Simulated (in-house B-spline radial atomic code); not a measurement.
# Sg²³⁺: excited configurations

Aim: the energies of several excited configurations of Sg²³⁺ above a reference configuration, each from its own self-consistent run.

Program: in-house B-spline radial atomic code version 1. Level of theory: Dirac-Hartree-Fock, average of configuration, Fermi nucleus, basis-set limit. These are calculated values, not measurements, unless marked.

### 1 The atom as given

| Property | Result |
| --- | --- |
| element | seaborgium (Z = 106) |
| charge | +23 |
| electrons | 83 |
| configuration | [Xe] 4f14 5d10 5f3 6s2 |
| Hamiltonian | Dirac-Coulomb |
| nucleus | Fermi, rms radius 5.967 fm |

The outer shells:

[Xe] 4f14 5d10 5f3 6s2
```
[Xe] core
4f [↑↓][↑↓][↑↓][↑↓][↑↓][↑↓][↑↓]
5d [↑↓][↑↓][↑↓][↑↓][↑↓]
5f [↑ ][↑ ][↑ ][  ][  ][  ][  ]
6s [↑↓]
```

The boxes only draw the lowest term's filling; these runs average over all states of the configuration.

The configuration is taken from the isoelectronic series, and need not be the lowest at this charge.

Input settings:

```ini
Z = 106
electrons = 83.0
configuration = [Xe] 4f14 5d10 5f3 6s2
hamiltonian = dirac
method = hf
spin_polarised = False
nucleus = fermi
rms_radius = 5.966643181944908
mass_number = 269
atomic_mass = 269.128495
speed_of_light = 137.035999084
```

This reference run was done before. Its total energy is -40534.183666 hartree, and its levels are (the highest eight at most):

```tsv
orbital	occupation	energy (eV)	<r> (bohr)
5s1/2	2	-1163.67	0.5000
5p1/2	2	-1061.99	0.5103
5p3/2	4	-905.83	0.5797
5d3/2	4	-751.14	0.6069
5d5/2	6	-726.42	0.6273
6s1/2	2	-556.48	0.9087
5f5/2	1.28571	-550.19	0.6830
5f7/2	1.71429	-544.80	0.6924
```

### 2 Run with [Xe] 4f14 5d10 5f2 6s2 10d1

The settings differ from step 1 so:

```diff
@@ -2,3 +2,3 @@
 electrons = 83.0
-configuration = [Xe] 4f14 5d10 5f3 6s2
+configuration = [Xe] 4f14 5d10 5f2 6s2 10d1
 hamiltonian = dirac
```

Main fields of the result record, rounded:

```text
{
  "status": "converged",
  "scf [iteration, energy, orbital gradient]": [
    [1, -40458.3377647, 3.64],
    [2, -40511.6840546, 0.848],
    [3, -40517.4983574, 0.254],
    [4, -40518.0387817, 0.0876],
    [5, -40518.0911419, 0.0319],
    [6, -40518.0991666, 0.00365],
    [7, -40518.09922, 8.04e-05],
    [8, -40518.09922, 3.61e-06],
    [9, -40518.09922, 6.85e-08]
  ],
  "energy [hartree]": {"total": -40518.09922, "kinetic": 54676.2296641, "nuclear": -107456.868153, "coulomb": 12843.9094534, "exact_exchange": -581.370183998},
  "breit [hartree]": {"gaunt": 71.38336, "retardation": -7.343051, "frequency_dependence": -1.985584},
  "qed [hartree]": {"self_energy": 65.12086, "uehling": -20.80182, "wichmann_kroll": 1.268458},
  "recoil [hartree]": 0.04281663,
  "total_with_corrections [hartree]": -40410.4141731,
  "orbitals [hartree, bohr; first row names the columns]": [
    ["name", "occ", "eps", "<r>"],
    ["1s1/2", 2.0, -6126.0646, 0.010877],
    ["2s1/2", 2.0, -1238.1735, 0.044692],
    ["2p1/2", 2.0, -1200.681, 0.035291],
    ["2p3/2", 4.0, -907.57527, 0.047595],
    ["3s1/2", 2.0, -346.47984, 0.11748],
    ["3p1/2", 2.0, -329.05401, 0.10933],
    ["3p3/2", 4.0, -258.49328, 0.13116],
    ["3d3/2", 4.0, -231.87007, 0.1123],
    ["3d5/2", 6.0, -219.09231, 0.11842],
    ["4s1/2", 2.0, -113.28569, 0.25214],
    ["4p1/2", 2.0, -104.99007, 0.24844],
    ["4p3/2", 4.0, -85.019106, 0.28777],
    ["4d3/2", 4.0, -72.159931, 0.27989],
    ["4d5/2", 6.0, -68.728969, 0.29081],
    ["5s1/2", 2.0, -43.792419, 0.4988],
    ["5p1/2", 2.0, -40.044159, 0.50885],
    ["5p3/2", 4.0, -34.258908, 0.57742],
    ["4f5/2", 6.0, -51.822441, 0.27122],
    ["4f7/2", 8.0, -50.846356, 0.27632],
    ["5d3/2", 4.0, -28.539569, 0.6035],
    ["5d5/2", 6.0, -27.618551, 0.62347],
    ["5f5/2", 0.85714, -21.135831, 0.6754],
    ["5f7/2", 1.1429, -20.932042, 0.68452],
    ["6s1/2", 2.0, -21.201916, 0.89988],
    ["10d3/2", 0.4, -4.0032784, 4.3953],
    ["10d5/2", 0.6, -3.9609942, 4.4432]
  ],
  "sum_r [bohr^k]": {"-1": 1014.253, "1": 29.42954, "2": 34.68434},
  "energy_minus_base [hartree]": 16.0844456,
  "energy_minus_base_with_corrections [hartree]": 16.09038
}
```

It took 4 s on 1 thread, shared host.

energy_minus_base is the energy less that of the reference run.

### 3 Configuration [Xe] 4f14 5d10 5f2 6s2 10f1

The settings differ from step 2 so:

```diff
@@ -2,3 +2,3 @@
 electrons = 83.0
-configuration = [Xe] 4f14 5d10 5f2 6s2 10d1
+configuration = [Xe] 4f14 5d10 5f2 6s2 10f1
 hamiltonian = dirac
```

From the record:

```text
{
  "status": "converged",
  "scf [iteration, energy, orbital gradient]": [
    [1, -40457.915381, 3.64],
    [2, -40511.8470744, 0.837],
    [3, -40517.1232596, 0.255],
    [4, -40517.6288022, 0.0887],
    [5, -40517.6801343, 0.0314],
    [6, -40517.6874902, 0.00336],
    [7, -40517.6875335, 7.07e-05],
    [8, -40517.6875335, 3.9e-06],
    [9, -40517.6875335, 2.06e-07]
  ],
  "energy [hartree]": {"total": -40517.6875335, "kinetic": 54675.7627276, "nuclear": -107454.581056, "coulomb": 12842.4949249, "exact_exchange": -581.364129624},
  "breit [hartree]": {"gaunt": 71.38225, "retardation": -7.342876, "frequency_dependence": -1.985571},
  "qed [hartree]": {"self_energy": 65.12081, "uehling": -20.80182, "wichmann_kroll": 1.268459},
  "recoil [hartree]": 0.04281564,
  "total_with_corrections [hartree]": -40410.0034653,
  "orbitals [hartree, bohr; first row names the columns]": [
    ["name", "occ", "eps", "<r>"],
    ["1s1/2", 2.0, -6126.0862, 0.010877],
    ["2s1/2", 2.0, -1238.1935, 0.044691],
    ["2p1/2", 2.0, -1200.7016, 0.035291],
    ["2p3/2", 4.0, -907.59506, 0.047595],
    ["3s1/2", 2.0, -346.49651, 0.11748],
    ["3p1/2", 2.0, -329.07095, 0.10933],
    ["3p3/2", 4.0, -258.50986, 0.13116],
    ["3d3/2", 4.0, -231.88704, 0.1123],
    ["3d5/2", 6.0, -219.1091, 0.11842],
    ["4s1/2", 2.0, -113.3021, 0.25214],
    ["4p1/2", 2.0, -105.00644, 0.24845],
    ["4p3/2", 4.0, -85.035716, 0.28777],
    ["4d3/2", 4.0, -72.176359, 0.27989],
    ["4d5/2", 6.0, -68.74542, 0.29082],
    ["5s1/2", 2.0, -43.809229, 0.49881],
    ["5p1/2", 2.0, -40.06097, 0.50886],
    ["5p3/2", 4.0, -34.275903, 0.57743],
    ["4f5/2", 6.0, -51.83905, 0.27122],
    ["4f7/2", 8.0, -50.862984, 0.27632],
    ["5d3/2", 4.0, -28.556509, 0.60351],
    ["5d5/2", 6.0, -27.635492, 0.62348],
    ["5f5/2", 0.85714, -21.153301, 0.67531],
    ["5f7/2", 1.1429, -20.949513, 0.68442],
    ["6s1/2", 2.0, -21.218872, 0.8999],
    ["10f5/2", 0.42857, -3.573604, 4.8053],
    ["10f7/2", 0.57143, -3.5608122, 4.8232]
  ],
  "sum_r [bohr^k]": {"-1": 1014.231, "1": 29.82108, "2": 38.8375},
  "energy_minus_base [hartree]": 16.4961321,
  "energy_minus_base_with_corrections [hartree]": 16.5010877
}
```

Wall time 6 s (1 thread, shared host).

Radial density 4πr²n(r) and radial functions P(r) = rR(r):

```tsv
r (bohr)	4πr²n	5f7/2	10f7/2
0.00167	87.30	0.0000	0.0000
0.00272	130.6	0.0000	0.0000
0.00442	169.7	0.0000	0.0000
0.00718	181.2	0.0001	0.0000
0.0117	160.4	0.0007	0.0002
0.0189	164.4	0.0040	0.0010
0.0308	210.4	0.0206	0.0052
0.0500	183.7	0.0884	0.0224
0.0812	201.3	0.2959	0.0742
0.132	169.0	0.6717	0.1623
0.214	159.1	0.7661	0.1557
0.348	88.99	-0.1684	-0.1143
0.566	52.45	-1.3268	-0.1872
0.919	13.03	-0.9505	0.2978
1.49	0.4416	-0.1457	-0.3016
2.42	0.1550	-0.0016	0.3926
3.94	0.1179	-0.0005	-0.3482
6.40	0.2198	0.0007	0.4718
10.4	6.514e-06	0.0000	0.0026
16.9	1.673e-09	0.0000	0.0000
```

Clear maxima of the radial density (full grid of the record): 0.0072, 0.031, 0.10, 0.21, 2.4, 5.0 bohr.

X-ray form factor of the spherical density:

```tsv
sinθ/λ (1/Å)	f (electrons)
0	83.000
0.1	81.128
0.2	78.463
0.3	74.324
0.4	69.397
0.6	58.780
0.8	49.405
1	42.128
1.4	32.234
1.8	25.342
2.5	17.408
4	11.218
6	6.622
```

### 4 Configuration [Xe] 4f14 5d10 5f2 6s2 7d1

The settings differ from step 3 so:

```diff
@@ -2,3 +2,3 @@
 electrons = 83.0
-configuration = [Xe] 4f14 5d10 5f2 6s2 10f1
+configuration = [Xe] 4f14 5d10 5f2 6s2 7d1
 hamiltonian = dirac
```

From the record:

```text
{
  "status": "converged",
  "scf [iteration, energy, orbital gradient]": [
    [1, -40464.2694731, 3.63],
    [2, -40517.0193308, 0.86],
    [3, -40523.1272589, 0.258],
    [4, -40523.685447, 0.0904],
    [5, -40523.7379916, 0.0316],
    [6, -40523.7463744, 0.00381],
    [7, -40523.7464341, 8.45e-05],
    [8, -40523.7464341, 3.62e-06],
    [9, -40523.7464341, 1.67e-07]
  ],
  "energy [hartree]": {"total": -40523.7464341, "kinetic": 54681.838294, "nuclear": -107498.544687, "coulomb": 12874.4360979, "exact_exchange": -581.47613919},
  "breit [hartree]": {"gaunt": 71.38672, "retardation": -7.343676, "frequency_dependence": -1.985562},
  "qed [hartree]": {"self_energy": 65.12036, "uehling": -20.80163, "wichmann_kroll": 1.268447},
  "recoil [hartree]": 0.04282365,
  "total_with_corrections [hartree]": -40416.0589418,
  "orbitals [hartree, bohr; first row names the columns]": [
    ["name", "occ", "eps", "<r>"],
    ["1s1/2", 2.0, -6125.6694, 0.010877],
    ["2s1/2", 2.0, -1237.7794, 0.044692],
    ["2p1/2", 2.0, -1200.2864, 0.035291],
    ["2p3/2", 4.0, -907.18173, 0.047596],
    ["3s1/2", 2.0, -346.09443, 0.11748],
    ["3p1/2", 2.0, -328.66784, 0.10933],
    ["3p3/2", 4.0, -258.10924, 0.13117],
    ["3d3/2", 4.0, -231.48435, 0.1123],
    ["3d5/2", 6.0, -218.70721, 0.11842],
    ["4s1/2", 2.0, -112.91095, 0.25215],
    ["4p1/2", 2.0, -104.61534, 0.24846],
    ["4p3/2", 4.0, -84.646843, 0.28779],
    ["4d3/2", 4.0, -71.78776, 0.27991],
    ["4d5/2", 6.0, -68.357535, 0.29084],
    ["5s1/2", 2.0, -43.436184, 0.49893],
    ["5p1/2", 2.0, -39.689088, 0.50899],
    ["5p3/2", 4.0, -33.908502, 0.57767],
    ["4f5/2", 6.0, -51.449058, 0.27126],
    ["4f7/2", 8.0, -50.473308, 0.27637],
    ["5d3/2", 4.0, -28.191976, 0.60385],
    ["5d5/2", 6.0, -27.272447, 0.62387],
    ["5f5/2", 0.85714, -20.792631, 0.6763],
    ["5f7/2", 1.1429, -20.589553, 0.68545],
    ["6s1/2", 2.0, -20.88192, 0.901],
    ["7d3/2", 0.4, -9.7235576, 1.7637],
    ["7d5/2", 0.6, -9.5610023, 1.7949]
  ],
  "sum_r [bohr^k]": {"-1": 1014.646, "1": 26.79832, "2": 16.42043},
  "energy_minus_base [hartree]": 10.4372315,
  "energy_minus_base_with_corrections [hartree]": 10.4456112
}
```

Wall time 2.2 s (1 thread, shared host).

### 5 [Xe] 4f13 5d10 5f3 6s2 9f1

The settings differ from step 4 so:

```diff
@@ -2,3 +2,3 @@
 electrons = 83.0
-configuration = [Xe] 4f14 5d10 5f2 6s2 7d1
+configuration = [Xe] 4f13 5d10 5f3 6s2 9f1
 hamiltonian = dirac
```

From the record:

```text
{
  "status": "converged",
  "scf [iteration, energy, orbital gradient]": [
    [1, -40421.7298089, 3.78],
    [2, -40481.9677255, 0.897],
    [3, -40488.2865517, 0.274],
    [4, -40488.9018135, 0.0962],
    [5, -40488.9643781, 0.0324],
    [6, -40488.9733691, 0.00309],
    [7, -40488.9734005, 8e-05],
    [8, -40488.9734005, 3.8e-06],
    [9, -40488.9734005, 2.16e-07]
  ],
  "energy [hartree]": {"total": -40488.9734005, "kinetic": 54651.5989822, "nuclear": -107331.885476, "coulomb": 12768.3252385, "exact_exchange": -577.012145309},
  "breit [hartree]": {"gaunt": 71.37216, "retardation": -7.343764, "frequency_dependence": -1.986861},
  "qed [hartree]": {"self_energy": 65.13188, "uehling": -20.80444, "wichmann_kroll": 1.268617},
  "recoil [hartree]": 0.04282838,
  "total_with_corrections [hartree]": -40381.2929876,
  "orbitals [hartree, bohr; first row names the columns]": [
    ["name", "occ", "eps", "<r>"],
    ["1s1/2", 2.0, -6127.2757, 0.010877],
    ["2s1/2", 2.0, -1239.453, 0.044693],
    ["2p1/2", 2.0, -1201.9434, 0.035292],
    ["2p3/2", 4.0, -908.86106, 0.047597],
    ["3s1/2", 2.0, -347.81246, 0.11747],
    ["3p1/2", 2.0, -330.38271, 0.10932],
    ["3p3/2", 4.0, -259.80506, 0.13113],
    ["3d3/2", 4.0, -233.18405, 0.11227],
    ["3d5/2", 6.0, -220.40521, 0.11838],
    ["4s1/2", 2.0, -114.2994, 0.25162],
    ["4p1/2", 2.0, -106.00261, 0.24786],
    ["4p3/2", 4.0, -85.905069, 0.28687],
    ["4d3/2", 4.0, -73.044597, 0.27878],
    ["4d5/2", 6.0, -69.582305, 0.28959],
    ["5s1/2", 2.0, -44.194743, 0.49602],
    ["5p1/2", 2.0, -40.436009, 0.50569],
    ["5p3/2", 4.0, -34.55505, 0.57366],
    ["4f5/2", 5.5714, -52.82686, 0.26931],
    ["4f7/2", 7.4286, -51.838307, 0.27432],
    ["5d3/2", 4.0, -28.82238, 0.59861],
    ["5d5/2", 6.0, -27.881547, 0.61842],
    ["5f5/2", 1.2857, -21.332332, 0.66758],
    ["5f7/2", 1.7143, -21.121325, 0.67669],
    ["6s1/2", 2.0, -21.279355, 0.8954],
    ["9f5/2", 0.42857, -4.5476901, 3.7291],
    ["9f7/2", 0.57143, -4.5292692, 3.745]
  ],
  "sum_r [bohr^k]": {"-1": 1013.074, "1": 28.99723, "2": 28.78769},
  "energy_minus_base [hartree]": 45.2102651,
  "energy_minus_base_with_corrections [hartree]": 45.2115654
}
```

Run time: 2.5 s. Hardware: 1 thread, shared host.

### 6 [Xe] 4f13 5d10 5f3 6s2 7g1

The settings differ from step 5 so:

```diff
@@ -2,3 +2,3 @@
 electrons = 83.0
-configuration = [Xe] 4f13 5d10 5f3 6s2 9f1
+configuration = [Xe] 4f13 5d10 5f3 6s2 7g1
 hamiltonian = dirac
```

From the record:

```text
{
  "status": "converged",
  "scf [iteration, energy, orbital gradient]": [
    [1, -40423.7015915, 3.78],
    [2, -40483.6692147, 0.909],
    [3, -40490.4306251, 0.272],
    [4, -40491.0750498, 0.0946],
    [5, -40491.1381815, 0.033],
    [6, -40491.147807, 0.00324],
    [7, -40491.1478436, 9.38e-05],
    [8, -40491.1478437, 4.39e-06],
    [9, -40491.1478437, 1.04e-07]
  ],
  "energy [hartree]": {"total": -40491.1478437, "kinetic": 54653.6451028, "nuclear": -107353.515886, "coulomb": 12785.773961, "exact_exchange": -577.05102191},
  "breit [hartree]": {"gaunt": 71.37038, "retardation": -7.343524, "frequency_dependence": -1.986845},
  "qed [hartree]": {"self_energy": 65.13162, "uehling": -20.80437, "wichmann_kroll": 1.268613},
  "recoil [hartree]": 0.04283133,
  "total_with_corrections [hartree]": -40383.4691298,
  "orbitals [hartree, bohr; first row names the columns]": [
    ["name", "occ", "eps", "<r>"],
    ["1s1/2", 2.0, -6127.0709, 0.010877],
    ["2s1/2", 2.0, -1239.247, 0.044693],
    ["2p1/2", 2.0, -1201.7378, 0.035292],
    ["2p3/2", 4.0, -908.65488, 0.047597],
    ["3s1/2", 2.0, -347.60085, 0.11747],
    ["3p1/2", 2.0, -330.17181, 0.10932],
    ["3p3/2", 4.0, -259.59192, 0.13112],
    ["3d3/2", 4.0, -232.97268, 0.11227],
    ["3d5/2", 6.0, -220.19327, 0.11838],
    ["4s1/2", 2.0, -114.07748, 0.25161],
    ["4p1/2", 2.0, -105.78112, 0.24786],
    ["4p3/2", 4.0, -85.68311, 0.28687],
    ["4d3/2", 4.0, -72.82342, 0.27878],
    ["4d5/2", 6.0, -69.361102, 0.28959],
    ["5s1/2", 2.0, -43.981515, 0.49615],
    ["5p1/2", 2.0, -40.223745, 0.50583],
    ["5p3/2", 4.0, -34.347949, 0.57388],
    ["4f5/2", 5.5714, -52.606862, 0.26932],
    ["4f7/2", 7.4286, -51.618198, 0.27433],
    ["5d3/2", 4.0, -28.617486, 0.59893],
    ["5d5/2", 6.0, -27.677984, 0.61877],
    ["5f5/2", 1.2857, -21.131961, 0.66833],
    ["5f7/2", 1.7143, -20.921532, 0.67747],
    ["6s1/2", 2.0, -21.094067, 0.89626],
    ["7g7/2", 0.44444, -6.7172218, 2.2411],
    ["7g9/2", 0.55556, -6.7085634, 2.2446]
  ],
  "sum_r [bohr^k]": {"-1": 1013.278, "1": 27.51108, "2": 18.88467},
  "energy_minus_base [hartree]": 43.0358219,
  "energy_minus_base_with_corrections [hartree]": 43.0354233
}
```

It took 2.6 s on 1 thread, shared host.

### 7 Energies above the reference

| net move | configuration | energy above the reference (eV) | with Breit, QED, recoil (eV) | largest <r> (bohr) |
| --- | --- | --- | --- | --- |
| 5f → 7d | [Xe] 4f14 5d10 5f2 6s2 7d1 | 284.01 | 284.24 | 1.79 |
| 5f → 10d | [Xe] 4f14 5d10 5f2 6s2 10d1 | 437.68 | 437.84 | 4.44 |
| 5f → 10f | [Xe] 4f14 5d10 5f2 6s2 10f1 | 448.88 | 449.02 | 4.82 |
| 4f → 7g | [Xe] 4f13 5d10 5f3 6s2 7g1 | 1171.06 | 1171.05 | 2.24 |
| 4f → 9f | [Xe] 4f13 5d10 5f3 6s2 9f1 | 1230.23 | 1230.27 | 3.75 |

Quantum defects of the promoted electron, δ = n − ζ/√(−2ε) with ζ = 24 and ε its orbital energy in hartree:

| promotion | δ |
| --- | --- |
| 5f → 7d | 1.530 |
| 5f → 10d | 1.491 |
| 5f → 10f | 1.014 |
| 4f → 7g | 0.450 |
| 4f → 9f | 1.033 |

What this shows: At the bottom stands 5f → 7d (284.01 eV), at the top 4f → 9f (1230.23 eV). 2 of them lie above the ionisation threshold that Koopmans' theorem gives (544.80 eV), where such states can decay by emitting an electron. The defect is largest for 7d (1.53) and least for 7g (0.45): low angular momentum penetrates the core, high angular momentum stays outside it. Two partly filled shells share a symmetry and can mix in the average, which may lower the energy, for: 5f → 10f; 4f → 7g; 4f → 9f. These are averages over configurations, without correlation, not spectroscopic levels.
